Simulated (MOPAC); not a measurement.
**PM7- run of CH6Cl2Si2 (SMILES C[Si]([SiH3])(Cl)Cl)**

What is the vertical ionisation energy of CH6Cl2Si2 at PM7-? 

The results are computed with MOPAC 23.2.5.

3 further runs of the same task are left out: 3 set aside as unsound or not needed.

**1. Starting point**

The species is CH6Cl2Si2 (11 atoms), meant as a singlet with charge 0. SMILES: `C[Si]([SiH3])(Cl)Cl`. Geometry: optimised at PM7-.

Bond lengths: C1–Si2 1.844 Å, Si2–Si3 2.193 Å, Si2–Cl4 2.024 Å, Si2–Cl5 2.024 Å, C1–H6 1.110 Å, C1–H7 1.110 Å, C1–H8 1.114 Å, Si3–H9 1.464 Å, Si3–H10 1.465 Å, Si3–H11 1.464 Å. Some angles: C1–Si2–Si3 114.5°, C1–Si2–Cl4 108.8°, C1–Si2–Cl5 108.8°, Si3–Si2–Cl4 107.7°, Si3–Si2–Cl5 107.7°, Cl4–Si2–Cl5 109.3°, Si2–C1–H6 113.9°, Si2–C1–H7 113.9°, Si2–C1–H8 109.9°, Si2–Si3–H9 111.3°.

**2. Vibrational wavenumbers at PM7-**

The input, mol.mop:

```
PM7- THERMO(298,398,100) CHARGE=0 FORCE AUX(PRECISION=6) T=10M THREADS=1

C[Si]([SiH3])(Cl)Cl
C     -1.669626 1     0.226743 1     0.315260 1
Si    -0.066689 1     0.454121 1    -0.567310 1
Si     1.608764 1    -0.673454 1     0.286568 1
Cl    -0.290272 1    -0.138280 1    -2.489764 1
Cl     0.428286 1     2.416291 1    -0.525922 1
H     -2.037824 1    -0.820365 1     0.316476 1
H     -1.649489 1     0.553762 1     1.375758 1
H     -2.463209 1     0.832246 1    -0.179313 1
H      1.861719 1    -0.281083 1     1.674466 1
H      2.827338 1    -0.421930 1    -0.487223 1
H      1.346039 1    -2.113863 1     0.266778 1
```

On the command line:

```
mopac mol.mop
```

mol.out:

```text
MOPAC v23.2.5
PM7- CALCULATION RESULTS
[...]
           Empirical Formula: C H6 Si2 Cl2  =    11 atoms
      MOLECULAR POINT GROUP   :   Cs
[...]
 DIPOLE           X         Y         Z       TOTAL
 POINT-CHG.    -1.360     3.038     0.000     3.328
 HYBRID        -0.572    -1.158     0.000     1.292
 SUM           -1.932     1.879     0.000     2.695
          GRADIENT NORM =   0.01499
[...]
          ZERO POINT ENERGY      39.070 KCAL/MOL
[...]
 FREQUENCY           102.41         Si 3 -- H 10         +33.2% (366.3%)      0.0%
[...]
 FREQUENCY           113.05         Si 2 -- Si 3         +21.9% (275.7%)      0.0%
[...]
 FREQUENCY          2291.70         Si 3 -- H  9         +39.3% ( 61.9%)     98.2%
[...]
 FREQUENCY          2620.69         C  1 -- H  8         +68.8% ( 85.6%)     99.5%
[...]
 FREQUENCY          2627.44         C  1 -- H  7         +49.2% ( 72.3%)     97.6%
[...]
 FREQUENCY          2731.64         C  1 -- H  6         +35.3% ( 56.9%)     96.4%
[...]
   TEMP. (K)   PARTITION FUNCTION   H.O.F.    ENTHALPY  HEAT CAPACITY ENTROPY
                                   KCAL/MOL   CAL/MOLE    CAL/K/MOL  CAL/K/MOL
 298.00  VIB.     0.1991D+03                  3766.7473    23.4030    23.1597
         ROT.     0.4553D+06                   888.2803     2.9808    28.8716
         INT.     0.9064D+08                  4655.0276    26.3838    52.0312
         TRA.     0.1690D+28                  1480.4672     4.9680    40.8261
         TOT.                      -82.619    6135.4948    31.3518    92.8574
 298.00  VIB.     0.1991D+03                  3766.7473    23.4030    23.1597
         ROT.     0.4553D+06                   888.2803     2.9808    28.8716
[...]
           FORCE CONSTANT IN CARTESIAN COORDINATES (Millidynes/A)
    ATOM   CHEMICAL       X               Y               Z
   NUMBER   SYMBOL  FORCE CONSTANT  FORCE CONSTANT  FORCE CONSTANT
      1       C        5.053551        5.611347        5.733089
      2      Si        4.045997        3.462322        4.201573
      3      Si        4.187065        3.541502        4.378753
      4      Cl        0.519116        0.891468        2.226745
      5      Cl        0.518377        0.893227        2.225726
      6       H        1.179195        1.206151        2.705565
      7       H        1.180237        1.204407        2.706267
      8       H        1.023852        3.501379        0.539145
      9       H        0.450338        1.016391        2.042907
     10       H        2.978522        0.266243        0.252361
[...]
 * JOB ENDED NORMALLY *
[...]
```

It took 0.68 s on 1 thread of Arm Neoverse N1, shared host.

**3. The doublet cation: a single-point energy at PM7-**

The input, mol.mop:

```
pm7- disp charge=1 1scf uhf threads=1 aux(precision=6)
energy of CH6Cl2Si2

C -1.669626 1 0.226743 1 0.315260 1
Si -0.066689 1 0.454121 1 -0.567310 1
Si 1.608764 1 -0.673454 1 0.286568 1
Cl -0.290272 1 -0.138280 1 -2.489764 1
Cl 0.428286 1 2.416291 1 -0.525922 1
H -2.037824 1 -0.820365 1 0.316476 1
H -1.649489 1 0.553762 1 1.375758 1
H -2.463209 1 0.832246 1 -0.179313 1
H 1.861719 1 -0.281083 1 1.674466 1
H 2.827338 1 -0.421930 1 -0.487223 1
H 1.346039 1 -2.113863 1 0.266778 1
```

On the command line:

```
mopac mol.mop
```

mol.out:

```text
MOPAC v23.2.5
PM7- CALCULATION RESULTS
[...]
           Empirical Formula: C H6 Si2 Cl2  =    11 atoms
      MOLECULAR POINT GROUP   :   Cs
[...]
     SCF FIELD WAS ACHIEVED
[...]
                              SUM =        160.96981 KCAL/MOL = FINAL HEAT OF FORMATION
          TOTAL ENERGY            =       -932.47091 EV
          ELECTRONIC ENERGY       =      -2969.62942 EV
          CORE-CORE REPULSION     =       2037.15851 EV
          COSMO AREA              =        160.54 SQUARE ANGSTROMS
          COSMO VOLUME            =        163.87 CUBIC ANGSTROMS
          IONIZATION POTENTIAL    =         15.991219 EV
          ALPHA SOMO LUMO (EV)    =        -15.991 -6.228
          BETA  SOMO LUMO (EV)    =        -16.054-10.245
          NO. OF ALPHA ELECTRONS  =         16
          NO. OF BETA  ELECTRONS  =         15
          MOLECULAR WEIGHT        =        145.1354         POINT GROUP:  Cs
[...]
                             CARTESIAN COORDINATES
   1    C       -1.669626000     0.226743000     0.315260000
   2   Si       -0.066689000     0.454121000    -0.567310000
   3   Si        1.608764000    -0.673454000     0.286568000
   4   Cl       -0.290272000    -0.138280000    -2.489764000
   5   Cl        0.428286000     2.416291000    -0.525922000
   6    H       -2.037824000    -0.820365000     0.316476000
   7    H       -1.649489000     0.553762000     1.375758000
   8    H       -2.463209000     0.832246000    -0.179313000
   9    H        1.861719000    -0.281083000     1.674466000
  10    H        2.827338000    -0.421930000    -0.487223000
  11    H        1.346039000    -2.113863000     0.266778000
           Empirical Formula: C H6 Si2 Cl2  =    11 atoms
[...]
              NET ATOMIC CHARGES AND DIPOLE CONTRIBUTIONS
  ATOM NO.   TYPE          CHARGE      No. of ELECS.   s-Pop       p-Pop       d-Pop
    1          C          -0.552910        4.5529     1.05211     3.50080
    2         Si           0.241037        3.7590     0.85394     2.67260     0.23242
    3         Si           0.130878        3.8691     0.95041     2.82360     0.09512
    4         Cl           0.112301        6.8877     1.98152     4.90300     0.00318
    5         Cl           0.112224        6.8878     1.98152     4.90307     0.00318
    6          H           0.214667        0.7853     0.78533
    7          H           0.214644        0.7854     0.78536
    8          H           0.229649        0.7704     0.77035
    9          H           0.099650        0.9004     0.90035
   10          H           0.098207        0.9018     0.90179
   11          H           0.099654        0.9003     0.90035
 DIPOLE           X         Y         Z       TOTAL
 POINT-CHG.     0.865    -2.458     2.881     3.885
 HYBRID        -0.765     0.366    -0.197     0.870
 SUM            0.101    -2.092     2.684     3.405
[...]
                    (S**2)  =    0.756504
[...]
 * JOB ENDED NORMALLY *
[...]
```

It took 0.06 s on 1 thread of Arm Neoverse N1, shared host.

**4. Results**

At PM7-:

| quantity | value |
| --- | --- |
| run 2, PM7-: heat of formation | -82.6 kcal/mol |
| run 2, PM7-: lowest harmonic wavenumber | 102 cm⁻¹ |
| run 2, PM7-: highest harmonic wavenumber | 2732 cm⁻¹ |
| run 2, PM7-: zero-point energy | 163.5 kJ/mol |
| doublet cation: total energy | -34.26767 Eh |
| doublet cation: HOMO energy (over α and β) | -15.99 eV |
| doublet cation: heat of formation | 161.0 kcal/mol |
| doublet cation: ⟨S²⟩ | 0.757 |
| vertical ionisation energy (to the doublet cation) | 10.563 eV |

The vertical ionisation energy comes to 10.56 eV (244 kcal/mol). All 27 modes (run 2, PM7-) are real, so the shape is a minimum at this level.
